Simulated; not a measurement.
# Au started in the widest void in zincblende InP, 65 atoms, charge +1, part 2 of 2

PAW. The steps go on from the part before.

### Step 5. Single point with HSE06

in.yaml reads:

```yaml
crystal:
  lattice:
    - [11.756020, 0.000000, 0.000000]
    - [0.000000, 11.756020, 0.000000]
    - [0.000000, 0.000000, 11.756020]
  atoms:
    - { symbol: In, position: [0.000750, 0.998584, 0.998479] }
    - { symbol: In, position: [0.003182, 0.996713, 0.498477] }
    - { symbol: In, position: [0.001078, 0.498987, 0.998571] }
    - { symbol: In, position: [0.000260, 0.498892, 0.498189] }
    - { symbol: In, position: [0.501092, 0.996866, 0.996263] }
    - { symbol: In, position: [0.501680, 0.001167, 0.498003] }
    - { symbol: In, position: [0.501130, 0.499385, 0.999297] }
    - { symbol: In, position: [0.526304, 0.481770, 0.476487] }
    - { symbol: In, position: [0.252939, 0.245208, 0.001085] }
    - { symbol: In, position: [0.249764, 0.251200, 0.497132] }
    - { symbol: In, position: [0.249927, 0.750873, 0.000209] }
    - { symbol: In, position: [0.247473, 0.753816, 0.497846] }
    - { symbol: In, position: [0.751121, 0.248406, 0.997466] }
    - { symbol: In, position: [0.757258, 0.242070, 0.499912] }
    - { symbol: In, position: [0.751722, 0.746910, 0.999326] }
    - { symbol: In, position: [0.751037, 0.750476, 0.497817] }
    - { symbol: In, position: [0.252150, 0.998316, 0.248203] }
    - { symbol: In, position: [0.250069, 0.001488, 0.749631] }
    - { symbol: In, position: [0.251038, 0.498973, 0.249704] }
    - { symbol: In, position: [0.238308, 0.493293, 0.761768] }
    - { symbol: In, position: [0.751641, 0.998184, 0.247673] }
    - { symbol: In, position: [0.750535, 0.998799, 0.747170] }
    - { symbol: In, position: [0.756427, 0.499700, 0.242716] }
    - { symbol: In, position: [0.750599, 0.499337, 0.748580] }
    - { symbol: In, position: [0.002160, 0.248158, 0.248232] }
    - { symbol: In, position: [0.997331, 0.245247, 0.745360] }
    - { symbol: In, position: [0.999414, 0.746416, 0.246753] }
    - { symbol: In, position: [0.999599, 0.751126, 0.750220] }
    - { symbol: In, position: [0.497610, 0.242307, 0.241670] }
    - { symbol: In, position: [0.502522, 0.252072, 0.749934] }
    - { symbol: In, position: [0.502183, 0.750550, 0.250023] }
    - { symbol: In, position: [0.500879, 0.752142, 0.750119] }
    - { symbol: P, position: [0.125944, 0.121853, 0.124175] }
    - { symbol: P, position: [0.126402, 0.124141, 0.621807] }
    - { symbol: P, position: [0.126521, 0.622825, 0.123185] }
    - { symbol: P, position: [0.123105, 0.623524, 0.625833] }
    - { symbol: P, position: [0.626954, 0.120496, 0.119931] }
    - { symbol: P, position: [0.625272, 0.125034, 0.624119] }
    - { symbol: P, position: [0.625301, 0.623868, 0.124451] }
    - { symbol: P, position: [0.625146, 0.621178, 0.619219] }
    - { symbol: P, position: [0.375241, 0.374414, 0.123148] }
    - { symbol: P, position: [0.378876, 0.375175, 0.619983] }
    - { symbol: P, position: [0.376975, 0.873705, 0.123655] }
    - { symbol: P, position: [0.375465, 0.877590, 0.623589] }
    - { symbol: P, position: [0.878393, 0.371585, 0.120842] }
    - { symbol: P, position: [0.874977, 0.374209, 0.622809] }
    - { symbol: P, position: [0.875873, 0.872969, 0.122708] }
    - { symbol: P, position: [0.875949, 0.874129, 0.622885] }
    - { symbol: P, position: [0.374733, 0.124199, 0.373673] }
    - { symbol: P, position: [0.377509, 0.124468, 0.872698] }
    - { symbol: P, position: [0.380919, 0.620022, 0.375057] }
    - { symbol: P, position: [0.373710, 0.623885, 0.875328] }
    - { symbol: P, position: [0.879639, 0.119922, 0.371922] }
    - { symbol: P, position: [0.874714, 0.122047, 0.873112] }
    - { symbol: P, position: [0.874883, 0.623377, 0.373571] }
    - { symbol: P, position: [0.876214, 0.623127, 0.873187] }
    - { symbol: P, position: [0.124767, 0.374789, 0.372860] }
    - { symbol: P, position: [0.120003, 0.364003, 0.877837] }
    - { symbol: P, position: [0.124951, 0.872075, 0.369877] }
    - { symbol: P, position: [0.126174, 0.874845, 0.873578] }
    - { symbol: P, position: [0.640419, 0.356403, 0.357174] }
    - { symbol: P, position: [0.626633, 0.375551, 0.874646] }
    - { symbol: P, position: [0.626206, 0.875600, 0.373938] }
    - { symbol: P, position: [0.628132, 0.872196, 0.873128] }
    - { symbol: Au, position: [0.382100, 0.591542, 0.610432] }
  symmetry: { detect: false }
kpoints:
  mp_grid: { grid: [1, 1, 1], shift: [0.25, 0.25, 0.25] }
hamiltonian:
  xc: hse06
total_charge: 1
scf:
  occupations: { method: fermi_dirac, width: 0.01 }
output:
  forces: true
  eigenvalues: true
  populations: true
  charged_corrections: { epsilon: 12.5 }
  eigenstates: { kpoints: [[0.25, 0.25, 0.25]], e_range: [-6.0, 6.0], localisation: true }
```

Started as:

```console
dft run in.yaml --threads 8 --pin off --max-ram 118750MiB --runs-dir r --events-out ev --progress --plain --backend cuda --devices 0, --max-vram 170GiB
```

The log of this run was not kept. Its report gave:

| item | value |
| --- | --- |
| plane waves | 31559 |
| k points | 1 |
| bands | 362 |
| electrons | 594 |
| SCF iterations | 24 |
| outer exchange loops | 3 |
| free energy (eV) | -216629.8173 |
| E at zero smearing (eV) | -216629.8173 |
| Fermi energy (eV) | 7.532 |
| largest force (eV/Å) | 0.131 on atom 32 |
| monopole term (eV) | 0.139 |

Wall time 29 s (1 × NVIDIA GB200 with 8 threads of Arm Neoverse-V2, shared host); peak host memory 4.9 GiB.

At the single k point (¼, ¼, ¼) the filled levels end at 6.548 eV and the empty ones begin at 8.512 eV, a spacing of 1.96 eV.

The states next to the gap (eigenstates.tsv), from the top filled level:

| level (eV) | spin | filling | atoms sharing it | main element | its share | largest atom |
| --- | --- | --- | --- | --- | --- | --- |
| -0.47 | both | 2.00 | 43.1 | P | 0.76 | – |
| -0.33 | both | 2.00 | 33.7 | P | 0.71 | – |
| -0.31 | both | 2.00 | 32.2 | P | 0.72 | – |
| -0.01 | both | 2.00 | 47.2 | P | 0.78 | – |
| 0.00 | both | 2.00 | 46.4 | P | 0.78 | – |
| 1.96 | both | 0.00 | 15.0 | P | 0.44 | Au65 (0.22) |
| 2.46 | both | 0.00 | 47.6 | In | 0.51 | – |

### Step 6. Summary of results

This closing draws on all 2 parts.

| level | time | top filled to lowest empty (eV) |
| --- | --- | --- |
| PBEsol, relaxation | 16 s (GPU) | 1.40 |
| HSE06 | 28 s (GPU) | 2.26 |
| HSE06, at the band's top | 29 s (GPU) | 1.96 |

| quantity | value |
| --- | --- |
| relaxation | 18 recorded steps, 1.95 eV gained |
| largest shift | 1.67 Å (Au65) |
| barrier forwards, backwards | 0.63, 0.63 eV |
| jump | Au by 3.64 Å |
| band iterations | 20 |
| top less start by HSE06 | 0.68 eV |

**In words.** Relaxation gains 1.95 eV, with shifts up to 1.67 Å (Au65). The PBEsol barrier is 0.63 eV forwards and 0.63 eV back, about 24 times kT at 300 K, without charge corrections. The cell's size and k points aren't converged for it. The top is a first-order saddle. On the same two geometries HSE06 gives 0.68 eV. At the same k points, PBEsol gives a spacing 0.86 eV smaller than the 2.26 eV of HSE06. In a defect cell this spacing can involve defect levels, so it need not be the gap. No spin–orbit coupling is included; with elements this heavy it would shift the edges.
